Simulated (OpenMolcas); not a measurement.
# A workflow on CH7GaSi (SMILES [CH3][GaH][SiH3])

Wanted: a single-point energy (HF/ANO-R0), then a single-point energy (CASSCF(2,2)/ANO-R1), then an energy scan (CASPT2(2,2)/ANO-R1), then an energy scan (SC-NEVPT2(2,2)/ANO-R1), then the energy along one coordinate (MC-PDFT[tPBE](2,2)/ANO-R1) of CH7GaSi. 

Program for the calculation: OpenMolcas 26.06.

## (1) The system as given

The species is CH7GaSi (10 atoms), meant as a singlet with charge 0. As SMILES, `[CH3][GaH][SiH3]`. The shape is that of a PBE0-D4/def2-TZVP optimisation.

Bond lengths: C1–Ga2 1.971 Å, Ga2–Si3 2.419 Å, C1–H4 1.090 Å, C1–H5 1.094 Å, C1–H6 1.093 Å, Ga2–H7 1.578 Å, Si3–H8 1.492 Å, Si3–H9 1.489 Å, Si3–H10 1.492 Å. Some angles: C1–Ga2–Si3 120.8°, C1–Ga2–H7 118.1°, Si3–Ga2–H7 121.0°, Ga2–C1–H4 113.1°, Ga2–C1–H5 109.2°, Ga2–C1–H6 110.1°, Ga2–Si3–H8 110.2°, Ga2–Si3–H9 114.2°, Ga2–Si3–H10 110.2°, H4–C1–H5 108.5°.

## (2) A single-point energy at HF/ANO-R0 (sfX2C) (run 1)

Contents of mol.xyz:

```xyz
10

C     -1.123300     1.394100    -0.619200
Ga     0.561500     0.659300     0.093300
Si     0.786700    -1.705300     0.550700
H     -1.924300     0.656600    -0.670400
H     -0.947000     1.785400    -1.626000
H     -1.454200     2.236500    -0.005700
H      1.759600     1.654600     0.346000
H      0.531000    -2.496200    -0.688800
H      2.125000    -2.100900     1.069700
H     -0.231700    -2.135100     1.553300
```

Contents of step1.input:

```
>>> EXPORT MOLCAS_PRINT=2

&GATEWAY
 Coord
 mol.xyz
 Basis
 ANO-R0
 Group
 NoSym

&SEWARD

&SCF
 PrOrbitals
 0

&LOCALISATION
 Occupied
 Freeze
 Pipek-Mezey

&LOCALISATION
 FileOrb
 $Project.LocOrb
 Virtual
 Pipek-Mezey
```

Command:

```sh
$ export MOLCAS_MEM=1860
$ pymolcas step1.input > step1.log
```

Standard output, cut to the lines that bear on the results:

```text
--- Start Module: gateway ---
[...]
--- Stop Module: gateway /rc=_RC_ALL_IS_WELL_ ---
[...]
      Basis functions           39
[...]
       Convergence after   9 Iterations
[...]
::    Total SCF energy                              -2273.1081018605
[...]
      Total spin, S                                     0.0000000000
[...]
      Total electronic charge=   58.000000
      Total            charge=   -0.000000
[...]
      Dipole Moment (debye):
      Origin of the operator (angstrom)=    0.4061    0.1213    0.1241
                   X= -1.5419E+00               Y=  1.0965E+00               Z= -6.9664E-01           Total=  2.0162E+00
      Quadrupole Moment (debye*angstrom):
[...]
--- Start Module: localisation ---
[...]
--- Stop Module: localisation /rc=_RC_ALL_IS_WELL_ ---
--- Start Module: localisation ---
[...]
--- Stop Module: localisation /rc=_RC_ALL_IS_WELL_ ---
[...]
```

It took 8.1 s on 1 thread of Intel Xeon Platinum 8259CL at 2.50GHz (Skylake/Cascade Lake), shared host; peak memory 0.42 GiB.

## (3) A single-point energy at CASSCF(2,2)/ANO-R1 (sfX2C, RICD fitting) (run 2)

mol.xyz is that of step 2.

Contents of step2.input:

```
* CH7GaSi CASSCF
>>> EXPORT MOLCAS_PRINT=2

&gateway
 coord=mol.xyz
 basis=ANO-R0
 group=NoSym

&seward

&rasscf
 fileorb=$CurrDir/step1.LocOrb
 alter=2
 1 22 29
 1 30 33
 spin=1
 nactel=2 0 0
 inactive=28
 ras2=2
 orblisting=Nothing
>>> COPY $Project.RunFile RUNFIL1
>>> COPY $Project.RasOrb INPORB

&gateway
 coord=mol.xyz
 basis=ANO-R1
 group=NoSym
 ricd

&seward
>>> COPY $Project.RunFile RUNFIL2

&expbas

&rasscf
 fileorb=$Project.ExpOrb
 spin=1
 nactel=2 0 0
 inactive=28
 ras2=2
 orblisting=Nothing
 orbappear=Compact
```

Command:

```sh
$ export MOLCAS_MEM=1860
$ pymolcas step2.input > step2.log
```

Standard output, cut to the lines that bear on the results:

```text
--- Start Module: gateway ---
[...]
      Basis functions           39
[...]
      Number of active orbitals                  2
[...]
      Spin quantum number                      0.0
[...]
      Active orbitals                            2
[...]
      Number of CSFs                             3
[...]
      Number of root(s) required                 1
[...]
      Convergence after 11 iterations
[...]
      printout of CI-coefficients larger than  0.05 for root  1
      energy=   -2273.115716
      conf/sym  11     Coeff  Weight
             1  20   0.99542 0.99087
             3  02  -0.09556 0.00913
      Natural orbitals and occupation numbers for root  1
      sym 1:   1.981738   0.018262
      ************************************************************************************************************************
      *                                                    Final results                                                     *
[...]
::    RASSCF root number  1 Total energy:  -2273.11571559
[...]
      Basis functions          106
[...]
      Convergence after 17 iterations
[...]
::    RASSCF root number  1 Total energy:  -2273.75818336
[...]
      Total electronic charge=   58.000000
      Total            charge=   -0.000000
[...]
```

It took 32 s on 1 thread of Intel Xeon Platinum 8259CL at 2.50GHz (Skylake/Cascade Lake), shared host; peak memory 0.42 GiB.

## (4) An energy scan at CASPT2(2,2)/ANO-R1 (sfX2C, RICD fitting, ipea shift 0.25 Eh, pt2 variant SS) (run 3)

Contents of step3.input:

```
>>> COPY $CurrDir/step2.RasOrb $Project.RasOrb
>>> ForEach K in (1, 2, 3, 4, 5, 6, 7, 8, 9)
&gateway
coord=$CurrDir/point$K.xyz
basis=ANO-R1
group=NoSym
ricd
&seward
&rasscf
fileorb=$Project.RasOrb
spin=1
nactel=2 0 0
inactive=28
ras2=2
orblisting=Nothing
orbappear=Compact
&caspt2
imaginary=0.2
frozen=15
>>> EndDo
```

Command:

```sh
$ export MOLCAS_MEM=1860
$ pymolcas step3.input > step3.log
```

Standard output:

```text
--- Start Module: gateway ---

                                              &GATEWAY

                       available to each process: 1.9 GB of memory, 1 thread

++    Symmetry information:
      ---------------------

                    Character Table for C1

                             E
                    a        1  x, y, xy, Rz, z, xz, Ry, yz, Rx, I
--

++    Basis set information:
      ----------------------

      Basis set label: C.ANO-R...3S2P1D.

      Electronic valence basis set:
      ------------------
      Associated Effective Charge   6.000000 au
      Associated Actual Charge      6.000000 au
      Nuclear Model: Finite nucleus - Gaussian distribution
        Gaussian exponent, Xi/bohr**(-2):  6.80775E+08

      Shell  nPrim  nBasis  Cartesian Spherical Contaminant
         s      12       3        X
         p       7       2        X
         d       3       1                 X

      Basis set label: GA.ANO-R...5S4P3D1F.

      Electronic valence basis set:
      ------------------
      Associated Effective Charge  31.000000 au
      Associated Actual Charge     31.000000 au
      Nuclear Model: Finite nucleus - Gaussian distribution
        Gaussian exponent, Xi/bohr**(-2):  2.62670E+08

      Shell  nPrim  nBasis  Cartesian Spherical Contaminant
         s      20       5        X
         p      15       4        X
         d       9       3                 X
         f       6       1                 X

      Basis set label: SI.ANO-R...4S3P1D.

      Electronic valence basis set:
      ------------------
      Associated Effective Charge  14.000000 au
      Associated Actual Charge     14.000000 au
      Nuclear Model: Finite nucleus - Gaussian distribution
        Gaussian exponent, Xi/bohr**(-2):  4.34677E+08

      Shell  nPrim  nBasis  Cartesian Spherical Contaminant
         s      16       4        X
         p      11       3        X
         d       7       1                 X

      Basis set label: H.ANO-R...2S1P.

      Electronic valence basis set:
      ------------------
      Associated Effective Charge   1.000000 au
      Associated Actual Charge      1.000000 au
      Nuclear Model: Finite nucleus - Gaussian distribution
        Gaussian exponent, Xi/bohr**(-2):  2.12482E+09

      Shell  nPrim  nBasis  Cartesian Spherical Contaminant
         s       7       2        X
         p       4       1        X
--

++    Molecular structure info:
      -------------------------

                    ************************************************
                    **** Cartesian Coordinates / bohr, angstrom ****
                    ************************************************

     Center  Label                x              y              z                     x              y              z
        1      C1              -2.171103       2.484846      -1.404605             -1.148898       1.314924      -0.743285
        2      GA2              1.012708       1.096275      -0.058175              0.535902       0.580124      -0.030785
        3      SI3              1.438274      -3.372171       0.806186              0.761102      -1.784476       0.426615
[... 6 lines of this table left out ...]
       10      H10             -0.486223      -4.184375       2.700825             -0.257298      -2.214276       1.429215

                    ***************************************
                    *    InterNuclear Distances / bohr    *
                    ***************************************

               1 C1            2 GA2           3 SI3           4 H4            5 H5            6 H6
    1 C1       0.000000
    2 GA2      3.725272        0.000000
    3 SI3      7.226330        4.571131        0.000000
    4 H4       2.059826        4.914177        7.175780        0.000000
[... 5 lines of this table left out ...]
   10 H10      8.010736        6.143627        2.820111        7.464616        9.633883        9.069873

               7 H7            8 H8            9 H9           10 H10
    7 H7       0.000000
    8 H8       8.205577        0.000000
    9 H9       7.260346        4.322119        0.000000
   10 H10      8.405496        4.303800        4.546774        0.000000

                    *******************************************
                    *    InterNuclear Distances / angstrom    *
                    *******************************************

               1 C1            2 GA2           3 SI3           4 H4            5 H5            6 H6
    1 C1       0.000000
    2 GA2      1.971329        0.000000
    3 SI3      3.824009        2.418938        0.000000
    4 H4       1.090013        2.600470        3.797259        0.000000
[... 5 lines of this table left out ...]
   10 H10      4.239099        3.251067        1.492338        3.950104        5.098031        4.799570

               7 H7            8 H8            9 H9           10 H10
    7 H7       0.000000
    8 H8       4.342204        0.000000
    9 H9       3.842010        2.287167        0.000000
   10 H10      4.447997        2.277473        2.406049        0.000000

[... 150 lines left out ...]
      Convergence after 11 iterations
[... 12 lines left out ...]
      conf/sym  11     Coeff  Weight
[... 14 lines left out ...]
      RASSCF energy for state  1                  -2273.74784219
[... 42 lines left out ...]
      Dipole Moment (debye):
[... 122 lines left out ...]
      Imaginary shift                            0.20
[... 51 lines left out ...]
      Total energy:           -2274.4621061538
[... 296 lines left out ...]
                                         RASSCF iterations: Energy and convergence statistics
[... 22 lines left out ...]
      energy=   -2273.758180
[... 11 lines left out ...]
++    Final optimization conditions:
[... 17 lines left out ...]
      Von Neumann Entropy (Root   1) =  0.07825
[... 108 lines left out ...]
 ###    WARNING: User changed nr of frozen orbitals.                         ###
[... 89 lines left out ...]
      Reference energy:       -2273.7581797687
[... 229 lines left out ...]
      Nuclear repulsion energy =  237.92734101
[... 90 lines left out ...]
      printout of CI-coefficients larger than  0.05 for root  1
[... 9 lines left out ...]
      *                                                    Final results                                                     *
[... 19 lines left out ...]
::    RASSCF root number  1 Total energy:  -2273.75368431
[... 97 lines left out ...]
      Spin density orbitals for root   1 are written to the SPDORB.1 file
[... 98 lines left out ...]
  FINAL CASPT2 RESULT:
[... 27 lines left out ...]
::    CASPT2 Root  1     Total energy:  -2274.46564635
[... 291 lines left out ...]
      Note: transformation to natural orbitals
[... 8 lines left out ...]
      Natural orbitals and occupation numbers for root  1
[... 20 lines left out ...]
      Final state energy(ies):
[... 99 lines left out ...]
      Natural orbitals for root   1 are written to the RASORB.1 file
[... 72 lines left out ...]
 Compute H0 matrices for state    1
[... 34 lines left out ...]
      Reference weight:           0.85056
[... 303 lines left out ...]
      Convergence after 11 iterations
[... 12 lines left out ...]
      conf/sym  11     Coeff  Weight
[... 14 lines left out ...]
      RASSCF energy for state  1                  -2273.70353398
[... 42 lines left out ...]
      Dipole Moment (debye):
[... 121 lines left out ...]
      Imaginary shift                            0.20
[... 50 lines left out ...]
      Total energy:           -2274.4120362312
[... 294 lines left out ...]
                                         RASSCF iterations: Energy and convergence statistics
[... 22 lines left out ...]
      energy=   -2273.670263
[... 11 lines left out ...]
++    Final optimization conditions:
[... 17 lines left out ...]
      Von Neumann Entropy (Root   1) =  0.45112
[... 108 lines left out ...]
 ###    WARNING: User changed nr of frozen orbitals.                         ###
[... 87 lines left out ...]
      Reference energy:       -2273.6702625087
[... 229 lines left out ...]
      Nuclear repulsion energy =  234.39486628
[... 90 lines left out ...]
      printout of CI-coefficients larger than  0.05 for root  1
[... 9 lines left out ...]
      *                                                    Final results                                                     *
[... 19 lines left out ...]
::    RASSCF root number  1 Total energy:  -2273.64481953
[... 98 lines left out ...]
      Spin density orbitals for root   1 are written to the SPDORB.1 file
[... 97 lines left out ...]
  FINAL CASPT2 RESULT:
[... 27 lines left out ...]
::    CASPT2 Root  1     Total energy:  -2274.35057452
[... 291 lines left out ...]
      Note: transformation to natural orbitals
[... 8 lines left out ...]
      Natural orbitals and occupation numbers for root  1
[... 20 lines left out ...]
      Final state energy(ies):
[... 99 lines left out ...]
      Natural orbitals for root   1 are written to the RASORB.1 file
[... 72 lines left out ...]
 Compute H0 matrices for state    1
[... 32 lines left out ...]
      Reference weight:           0.85034
[... 306 lines left out ...]
      Convergence after 11 iterations
[... 12 lines left out ...]
      conf/sym  11     Coeff  Weight
[... 14 lines left out ...]
      RASSCF energy for state  1                  -2273.62615686
[... 42 lines left out ...]
      Dipole Moment (debye):
[... 49 lines left out ...]
      NBO located      1.000 non-bonded electrons on atom GA2
      NBO located      1.000 non-bonded electrons on atom GA2
      NBO located      1.000 non-bonded electrons on atom GA2
      NBO located      1.000 non-bonded electrons on atom GA2
      NBO located      1.000 non-bonded electrons on atom GA2
      NBO located      1.000 non-bonded electrons on atom GA2
      NBO located      0.988 non-bonded electrons on atom SI3
      NBO located      0.999 non-bonded electrons on atom SI3
      NBO located      1.000 non-bonded electrons on atom SI3
      NBO located      1.000 non-bonded electrons on atom SI3
      NBO located      1.000 non-bonded electrons on atom SI3
      The remaining    9.330 electrons are to be considered as diffuse
--

--

      Average orbitals are written to the RASORB file
      Natural orbitals for root   1 are written to the RASORB.1 file
      Spin density orbitals for root   1 are written to the SPDORB.1 file

--- Stop Module: rasscf /rc=_RC_ALL_IS_WELL_ ---
--- Module rasscf spent 7 seconds ---

--- Start Module: caspt2 ---

                                              &CASPT2

                       available to each process: 1.9 GB of memory, 1 thread

 ###############################################################################
 ###    WARNING: User changed nr of frozen orbitals.                         ###
 ###############################################################################

++    Wave function specifications:
      -----------------------------

      Number of closed shell electrons          26
      Number of electrons in active shells       2
      Max number of holes in RAS1 space          0
      Max number of electrons in RAS3 space      0
      Number of inactive orbitals               13
      Number of active orbitals                  2
      Number of secondary orbitals              76
      Spin quantum number                      0.0
      State symmetry                             1
      Number of CSFs                             3
      Number of CASSCF root(s) available         1
      CASPT2 state passed to geometry opt.       1
      A file JOBMIX will be created
      This is a CASSCF or RASSCF reference function
--

++    Orbital specifications:
      -----------------------

      Symmetry species                           1
                                                 a
      Frozen orbitals                           15
      Inactive orbitals                         13
      Active orbitals                            2
      Secondary orbitals                        76
      Deleted orbitals                           0
      Number of basis functions                106
--

++    CASPT2 specifications:
      ----------------------

      Type of calculation                        SS-CASPT2
      Fock operator                              state-specific
      IPEA shift                                 0.25
      Real shift                                 0.00
      Imaginary shift                            0.20
      The input orbitals will be transformed to quasi-canonical
--

--------------------------------------------------------------------------------
 Estimated memory requirements:
  POLY3 :                   250070
  RHS:                      815656
  SIGMA :                   782532
  PRPCTL:                        0
 Available workspace:    232483246

++ CASPT2 computation for group   1

********************************************************************************
 Multi-State initialization phase begins for group   1
--------------------------------------------------------------------------------
********************************************************************************
 Compute H0 matrices for state    1
--------------------------------------------------------------------------------
--------------------------------------------------------------------------------
 H0 matrices have been computed.

********************************************************************************
  CASPT2 EQUATION SOLUTION
--------------------------------------------------------------------------------

  Total nr of CASPT2 parameters:
   Before reduction:      685025
   After  reduction:      671577

 Variance of |WF0>:       5.1808934608

 The contributions to the second order correlation energy in atomic units.
-----------------------------------------------------------------------------------------------------------------------------
  IT.      VJTU        VJTI        ATVX        AIVX        VJAI        BVAT        BJAT        BJAI        TOTAL       RNORM
-----------------------------------------------------------------------------------------------------------------------------
   1    -0.000000   -0.000019    0.000000   -0.003847   -0.005431   -0.000065   -0.019802   -0.672459   -0.701622    0.001077
   2    -0.000000   -0.000019    0.000000   -0.003890   -0.005434   -0.000065   -0.019811   -0.672467   -0.701687    0.000119
   3    -0.000000   -0.000019    0.000000   -0.003891   -0.005434   -0.000065   -0.019810   -0.672466   -0.701685    0.000013
   4    -0.000000   -0.000019    0.000000   -0.003891   -0.005433   -0.000065   -0.019810   -0.672466   -0.701684    0.000002
-----------------------------------------------------------------------------------------------------------------------------

  FINAL CASPT2 RESULT:

      Reference energy:       -2273.6261568639
      E2 (Non-variational):      -0.7016838582
      Shift correction:          -0.0029689932
      E2 (Variational):          -0.7046528514
      Total energy:           -2274.3308097154
      Residual norm:              0.0000001779
      Reference weight:           0.85058

      Contributions to the CASPT2 correlation energy
      Active & Virtual Only:         -0.0000647643
      One Inactive Excited:          -0.0237003379
      Two Inactive Excited:          -0.6779187559

++ Denominators, etc.
--------------------------------------------------------------------------------------------------------------
 Report on small energy denominators, large coefficients, and large energy contributions.
CASE  SYMM ACTIVE-MIX  NON-ACTIVE INDICES          DENOMINATOR     RHS VALUE       COEFFICIENT     CONTRIBUTION
VJTU     1  Mu1.0001  In1.028                       0.27329721     -0.00000023      0.00085033     -0.00000000
ATVX     1  Mu1.0001  Se1.031                       0.27997067      0.00000059      0.00193562      0.00000000
ATVX     1  Mu1.0001  Se1.032                       0.29057561     -0.00000056     -0.00016298      0.00000000
BJAIM    1  Se1.099 In1.016 Se1.099 In1.017        13.85885666     -0.30961019      0.02233560     -0.00691533
BJAIM    1  Se1.103 In1.019 Se1.103 In1.020        14.10976505     -0.35045080      0.02483248     -0.00870256
--

   (Skipping property calculation,
    use PROP keyword to activate)
--

  Total CASPT2 energies:
::    CASPT2 Root  1     Total energy:  -2274.33080972

  A NEW JOBIPH FILE NAMED 'JOBMIX' IS PREPARED.
********************************************************************************
--- Stop Module: caspt2 /rc=_RC_ALL_IS_WELL_ ---
--- Module caspt2 spent 2 seconds ---

>>> END FOREACH

.##################.
.# Happy landing! #.
.##################.

    Timing: Wall=203.89 User=190.48 System=13.22
```

Run time: 3.4 min. Hardware: 1 thread of Intel Xeon Platinum 8259CL at 2.50GHz (Skylake/Cascade Lake), shared host; peak memory 0.16 GiB.

The scan, from its lowest point:

```csv
H8–Si3 (Å),energy (kJ/mol)
1.343,24.0
1.492,0.0
1.642,14.7
1.866,69.1
2.164,155.5
2.537,247.3
2.985,316.9
3.582,355.8
4.477,368.7
```

(Part 1 of 3 ends here.)
